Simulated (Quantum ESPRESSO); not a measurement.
# FeSi2 (Linzhiite) (P4/mmm) in Quantum ESPRESSO: single point with PBEsol

Aim: the single point of FeSi2 (Linzhiite) with PBEsol.

All numbers are computed with Quantum ESPRESSO 7.5; they aren't measurements. Logs are shortened: lines on timing, memory, paths and dates and some standing lists are left out, and cuts for length are marked.

### Step 1. The crystal as given

The structure is tetragonal, space group P4/mmm (No. 123). Conventional cell: a = 2.684 Å, b = 2.684 Å, c = 5.128 Å, α = 90.00°, β = 90.00°, γ = 90.00°. Fe (site symmetry 4/mmm) has 8 Si at 2.35 Å and 4 Fe at 2.68 Å as nearest neighbours. Si (site symmetry 4mm) has 4 Fe at 2.35 Å and 5 Si at 2.36 to 2.68 Å as nearest neighbours.

### Step 2. Single point, PBEsol, collinear spin, ferromagnetic start

Input file run.py:

```python
import numpy as np
from ase.calculators.espresso import Espresso, EspressoProfile
from ase import Atoms

atoms = Atoms(['Fe', 'Si', 'Si'],
              cell=[[2.684, 0.0, 0.0], [0.0, 2.684, 0.0], [0.0, 0.0, 5.128]],
              scaled_positions=[[0.0, 0.0, 0.0], [0.5, 0.5, 0.73], [0.5, 0.5, 0.27]],
              pbc=True)
atoms.set_initial_magnetic_moments([3.0, 0.0, 0.0])

input_data = {
    'control': {'calculation': 'scf', 'prefix': 'pwscf', 'outdir': './tmp', 'tprnfor': True, 'tstress': True, 'disk_io': 'nowf'},
    'system': {'ecutwfc': 56.0, 'ecutrho': 448.0, 'nbnd': 22, 'occupations': 'smearing', 'smearing': 'fd', 'degauss': 0.00367493, 'nspin': 2},
    'electrons': {'conv_thr': 6e-10, 'electron_maxstep': 120, 'mixing_beta': 0.3},
}
pseudopotentials = {'Si': 'si_pbesol_v1.uspp.F.UPF', 'Fe': 'fe_pbesol_v1.5.uspp.F.UPF'}
profile = EspressoProfile(command='mpirun -n 2 pw.x -nk 2', pseudo_dir='pseudo')
dft = Espresso(profile=profile, input_data=input_data, pseudopotentials=pseudopotentials, kpts=(10, 10, 5), koffset=(0, 0, 0))
atoms.calc = dft

print(f'energy {atoms.get_potential_energy():.8f} eV')
print('forces (eV/A)')
print(np.round(atoms.get_forces(), 6))
print('stress (eV/A^3, Voigt)')
print(np.round(atoms.get_stress(), 8))
print(f'Fermi level {dft.get_fermi_level():.4f} eV')
```

Potentials or basis: GBRV 1.5 PBEsol.

Run with:

```
$ OMP_NUM_THREADS=1 python run.py
```

The program printed:

```text
energy -3665.74623871 eV
forces (eV/A)
[[ 0.        0.        0.      ]
 [ 0.        0.       -0.253411]
 [ 0.        0.        0.253411]]
stress (eV/A^3, Voigt)
[ 0.00656575  0.00656575  0.0175616  -0.         -0.         -0.        ]
Fermi level 14.1361 eV
```

espresso.pwi:

```text
&CONTROL
   calculation      = 'scf'
   tstress          = .true.
   tprnfor          = .true.
   outdir           = './tmp'
   prefix           = 'pwscf'
   disk_io          = 'nowf'
   pseudo_dir       = 'pseudo'
/
&SYSTEM
   nbnd             = 22
   ecutwfc          = 56.0
   ecutrho          = 448.0
   occupations      = 'smearing'
   degauss          = 0.00367493
   smearing         = 'fd'
   nspin            = 2
   starting_magnetization(1) = 3.0
   starting_magnetization(2) = 0.0
   ntyp             = 2
   nat              = 3
   ibrav            = 0
/
&ELECTRONS
   electron_maxstep = 120
   conv_thr         = 6e-10
   mixing_beta      = 0.3
/
&IONS
/
&CELL
/
&FCP
/
&RISM
/
ATOMIC_SPECIES
Fe  55.845 fe_pbesol_v1.5.uspp.F.UPF
Si  28.085 si_pbesol_v1.uspp.F.UPF

K_POINTS automatic
10 10 5  0 0 0

CELL_PARAMETERS angstrom
2.68400000000000 0.00000000000000 0.00000000000000
0.00000000000000 2.68400000000000 0.00000000000000
0.00000000000000 0.00000000000000 5.12800000000000

ATOMIC_POSITIONS angstrom
Fe  0.0000000000 0.0000000000 0.0000000000  
Si  1.3420000000 1.3420000000 3.7434400000  
Si  1.3420000000 1.3420000000 1.3845600000
```

espresso.pwo:

```text
This program is part of the open-source Quantum ESPRESSO suite
     for quantum simulation of materials; please cite
         "P. Giannozzi et al., J. Phys.:Condens. Matter 21 395502 (2009);
         "P. Giannozzi et al., J. Phys.:Condens. Matter 29 465901 (2017);
         "P. Giannozzi et al., J. Chem. Phys. 152 154105 (2020);
     in publications or presentations arising from this work. More details at

Warning: card &CELL ignored
Warning: card &FCP ignored
Warning: card &RISM ignored

     Message from routine setup:
     using ibrav=0 with symmetry is DISCOURAGED, use correct ibrav instead

     K-points division:     npool     =       2
     Subspace diagonalization in iterative solution of the eigenvalue problem:
     a serial algorithm will be used

     G-vector sticks info
     --------------------
     sticks:   dense  smooth     PW     G-vecs:    dense   smooth      PW
     Sum         917     457    145                39909    14039    2481

     Using Slab Decomposition

     bravais-lattice index     =            0
     lattice parameter (alat)  =       5.0720  a.u.
     unit-cell volume          =     249.2927 (a.u.)^3
     number of atoms/cell      =            3
     number of atomic types    =            2
     number of electrons       =        24.00
     number of Kohn-Sham states=           22
     kinetic-energy cutoff     =      56.0000  Ry
     charge density cutoff     =     448.0000  Ry
     scf convergence threshold =      6.0E-10
     mixing beta               =       0.3000
     number of iterations used =            8  plain     mixing
     Exchange-correlation= SLA  PW   PSX  PSC
                           (   1   4  10   8   0   0   0)

     celldm(1)=   5.072025  celldm(2)=   0.000000  celldm(3)=   0.000000
     celldm(4)=   0.000000  celldm(5)=   0.000000  celldm(6)=   0.000000

     crystal axes: (cart. coord. in units of alat)
               a(1) = (   1.000000   0.000000   0.000000 )
               a(2) = (   0.000000   1.000000   0.000000 )
               a(3) = (   0.000000   0.000000   1.910581 )

     reciprocal axes: (cart. coord. in units 2 pi/alat)
               b(1) = (  1.000000  0.000000  0.000000 )
               b(2) = (  0.000000  1.000000  0.000000 )
               b(3) = (  0.000000  0.000000  0.523401 )

     PseudoPot. # 1 for Fe read from file:
     fe_pbesol_v1.5.uspp.F.UPF
     Pseudo is Ultrasoft + core correction, Zval = 16.0
     Generated by new atomic code, or converted to UPF format
     Using radial grid of  861 points,  6 beta functions with:
                l(1) =   0
                l(2) =   0
                l(3) =   1
                l(4) =   1
                l(5) =   2
                l(6) =   2
     Q(r) pseudized with  8 coefficients,  rinner =    1.000   1.000   1.000
                                                       1.000   1.000

     PseudoPot. # 2 for Si read from file:
     si_pbesol_v1.uspp.F.UPF
     Pseudo is Ultrasoft + core correction, Zval =  4.0
     Generated by new atomic code, or converted to UPF format
     Using radial grid of  899 points,  6 beta functions with:
                l(1) =   0
                l(2) =   0
                l(3) =   1
                l(4) =   1
                l(5) =   2
                l(6) =   2
     Q(r) pseudized with  8 coefficients,  rinner =    0.900   0.900   0.900
                                                       0.900   0.900

     atomic species   valence    mass     pseudopotential
     Fe               16.00    55.84500     Fe( 1.00)
     Si                4.00    28.08500     Si( 1.00)

     Starting magnetic structure
     atomic species   magnetization
     Fe              0.188
     Si              0.000

     16 Sym. Ops., with inversion, found

   Cartesian axes

     site n.     atom                  positions (alat units)
         1        Fe     tau(   1) = (   0.0000000   0.0000000   0.0000000  )
         2        Si     tau(   2) = (   0.5000000   0.5000000   1.3947243  )
         3        Si     tau(   3) = (   0.5000000   0.5000000   0.5158569  )

     number of k points=    63  Fermi-Dirac smearing, width (Ry)=  0.0037
                       cart. coord. in units 2pi/alat
        k(    1) = (   0.0000000   0.0000000   0.0000000), wk =   0.0020000
        k(    2) = (   0.0000000   0.0000000   0.1046802), wk =   0.0040000
        k(    3) = (   0.0000000   0.0000000   0.2093604), wk =   0.0040000
        k(    4) = (   0.0000000   0.1000000   0.0000000), wk =   0.0080000
        k(    5) = (   0.0000000   0.1000000   0.1046802), wk =   0.0160000
        k(    6) = (   0.0000000   0.1000000   0.2093604), wk =   0.0160000
[... 55 lines left out ...]
        k(   62) = (  -0.5000000  -0.5000000   0.1046802), wk =   0.0040000
        k(   63) = (  -0.5000000  -0.5000000   0.2093604), wk =   0.0040000

     Dense  grid:    39909 G-vectors     FFT dimensions: (  36,  36,  72)

     Smooth grid:    14039 G-vectors     FFT dimensions: (  25,  25,  48)

     Check: negative core charge=   -0.000013
     Generating pointlists ...
     new r_m :   0.3611 (alat units)  1.8313 (a.u.) for type    1
     new r_m :   0.3611 (alat units)  1.8313 (a.u.) for type    2

     Initial potential from superposition of free atoms

     starting charge      22.9987, renormalised to      24.0000
     Starting wfcs are   21 randomized atomic wfcs +    1 random wfcs

     Self-consistent Calculation

     iteration #  1     ecut=    56.00 Ry     beta= 0.30
     Davidson diagonalization with overlap
     ethr =  1.00E-02,  avg # of iterations =  5.5

     total energy              =    -269.25528004 Ry
     estimated scf accuracy    <       0.74415108 Ry

     total magnetization       =     1.26 Bohr mag/cell
     absolute magnetization    =     1.72 Bohr mag/cell

     iteration #  2     ecut=    56.00 Ry     beta= 0.30
     Davidson diagonalization with overlap
     ethr =  3.10E-03,  avg # of iterations =  2.1

     total energy              =    -269.28287634 Ry
     estimated scf accuracy    <       0.84884579 Ry

     total magnetization       =     0.90 Bohr mag/cell
     absolute magnetization    =     1.25 Bohr mag/cell

     iteration #  3     ecut=    56.00 Ry     beta= 0.30
     Davidson diagonalization with overlap
     ethr =  3.10E-03,  avg # of iterations =  1.0

     total energy              =    -269.38424579 Ry
     estimated scf accuracy    <       0.14887273 Ry

     total magnetization       =     1.06 Bohr mag/cell
     absolute magnetization    =     1.53 Bohr mag/cell

     iteration #  4     ecut=    56.00 Ry     beta= 0.30
     Davidson diagonalization with overlap
     ethr =  6.20E-04,  avg # of iterations =  1.3

     total energy              =    -269.40900454 Ry
     estimated scf accuracy    <       0.03062874 Ry

     total magnetization       =     0.77 Bohr mag/cell
     absolute magnetization    =     1.24 Bohr mag/cell

     iteration #  5     ecut=    56.00 Ry     beta= 0.30
     Davidson diagonalization with overlap
     ethr =  1.28E-04,  avg # of iterations =  1.9

     total energy              =    -269.42175177 Ry
     estimated scf accuracy    <       0.01229905 Ry

     total magnetization       =     0.34 Bohr mag/cell
     absolute magnetization    =     0.75 Bohr mag/cell

     iteration #  6     ecut=    56.00 Ry     beta= 0.30
     Davidson diagonalization with overlap
     ethr =  5.12E-05,  avg # of iterations =  1.6

     total energy              =    -269.42519345 Ry
     estimated scf accuracy    <       0.00516036 Ry

     total magnetization       =     0.21 Bohr mag/cell
     absolute magnetization    =     0.50 Bohr mag/cell

     iteration #  7     ecut=    56.00 Ry     beta= 0.30
     Davidson diagonalization with overlap
     ethr =  2.15E-05,  avg # of iterations =  1.8

     total energy              =    -269.42710056 Ry
     estimated scf accuracy    <       0.00025125 Ry

     total magnetization       =     0.14 Bohr mag/cell
     absolute magnetization    =     0.27 Bohr mag/cell
[... 68 lines left out ...]
     total magnetization       =    -0.02 Bohr mag/cell
     absolute magnetization    =     0.03 Bohr mag/cell

     iteration # 15     ecut=    56.00 Ry     beta= 0.30
     Davidson diagonalization with overlap
     ethr =  2.17E-09,  avg # of iterations =  2.4

     total energy              =    -269.42739781 Ry
     estimated scf accuracy    <       0.00000006 Ry

     total magnetization       =    -0.01 Bohr mag/cell
     absolute magnetization    =     0.01 Bohr mag/cell

     iteration # 16     ecut=    56.00 Ry     beta= 0.30
     Davidson diagonalization with overlap
     ethr =  2.55E-10,  avg # of iterations =  3.8

     total energy              =    -269.42740260 Ry
     estimated scf accuracy    <       0.00000001 Ry

     total magnetization       =     0.00 Bohr mag/cell
     absolute magnetization    =     0.00 Bohr mag/cell

     iteration # 17     ecut=    56.00 Ry     beta= 0.30
     Davidson diagonalization with overlap
     ethr =  4.25E-11,  avg # of iterations =  2.0

     total energy              =    -269.42740263 Ry
     estimated scf accuracy    <          3.0E-09 Ry

     total magnetization       =     0.00 Bohr mag/cell
     absolute magnetization    =     0.00 Bohr mag/cell

     iteration # 18     ecut=    56.00 Ry     beta= 0.30
     Davidson diagonalization with overlap
     ethr =  1.25E-11,  avg # of iterations =  2.0

     total energy              =    -269.42740263 Ry
     estimated scf accuracy    <          8.0E-10 Ry

     total magnetization       =     0.00 Bohr mag/cell
     absolute magnetization    =     0.00 Bohr mag/cell

     iteration # 19     ecut=    56.00 Ry     beta= 0.30
     Davidson diagonalization with overlap
     ethr =  3.33E-12,  avg # of iterations =  2.8

     Magnetic moment per site  (integrated on atomic sphere of radius R)
     atom   1 (R=0.361)  charge= 14.4376  magn=  0.0006
     atom   2 (R=0.361)  charge=  1.8436  magn= -0.0000
     atom   3 (R=0.361)  charge=  1.8436  magn= -0.0000

     End of self-consistent calculation

     Number of k-points >= 100: set verbosity='high' to print the bands.

     the Fermi energy is    14.1361 ev

!    total energy              =    -269.42740265 Ry
     estimated scf accuracy    <          2.1E-10 Ry
     smearing contrib. (-TS)   =      -0.00074643 Ry
     internal energy E=F+TS    =    -269.42665622 Ry

     The total energy is F=E-TS. E is the sum of the following terms:
     one-electron contribution =    -211.06173271 Ry
     hartree contribution      =     118.22224405 Ry
     xc contribution           =     -37.81406810 Ry
     ewald contribution        =    -138.77309946 Ry

     total magnetization       =     0.00 Bohr mag/cell
     absolute magnetization    =     0.00 Bohr mag/cell

     convergence has been achieved in  19 iterations

     Forces acting on atoms (cartesian axes, Ry/au):

     atom    1 type  1   force =     0.00000000    0.00000000    0.00000000
     atom    2 type  2   force =     0.00000000    0.00000000   -0.00985612
     atom    3 type  2   force =     0.00000000    0.00000000    0.00985612

     Total force =     0.013939     Total SCF correction =     0.000001

     Computing stress (Cartesian axis) and pressure

          total   stress  (Ry/bohr**3)                   (kbar)     P=      -16.39
  -0.00007151   0.00000000   0.00000000          -10.52        0.00        0.00
   0.00000000  -0.00007151   0.00000000            0.00      -10.52        0.00
   0.00000000   0.00000000  -0.00019127            0.00        0.00      -28.14

=------------------------------------------------------------------------------=
   JOB DONE.
=------------------------------------------------------------------------------=
```

Wall time 70 s (2 MPI ranks of Arm Neoverse V1, shared host); peak memory 0.34 GiB.

What came out:

```
Free energy                                           : -3665.7466 eV
Pressure                                              : -1.6 GPa
Largest force                                         : 0.253 eV/Å
Band gap on the k mesh                                : none (metal or under the smearing width)
Net moment                                            : 0.00 μB per cell
Absolute moment                                       : 0.00 μB per cell
Valence electrons inside the program's atomic spheres : Fe 14.44; Si 1.84
```

Forces on the atoms (eV/Å):
```
Fe   0.000  0.000  0.000
Si   0.000  0.000 -0.253
Si   0.000  0.000  0.253
```

Caveat: the starting moments collapsed, and a magnetic state may lie lower.

### Step 3. For comparison

An earlier run on the cell as given: functional PBEsol; potentials or basis GBRV 1.5 PBEsol; cutoff 762 eV; density cutoff 6095 eV; k mesh 10 × 10 × 5; occupations fermi-dirac, width 0.05 eV; collinear spin, ferromagnetic start; starting moments [3.0, 0.0, 0.0] μB.

* Pressure: -1.6 GPa
* Largest force: 0.253 eV/Å
* Band gap on the k mesh: none (metal or under the smearing width)
* Net moment: 0.00 μB per cell
* Absolute moment: 0.00 μB per cell
* Valence electrons inside the program's atomic spheres: Fe 14.44; Si 1.84
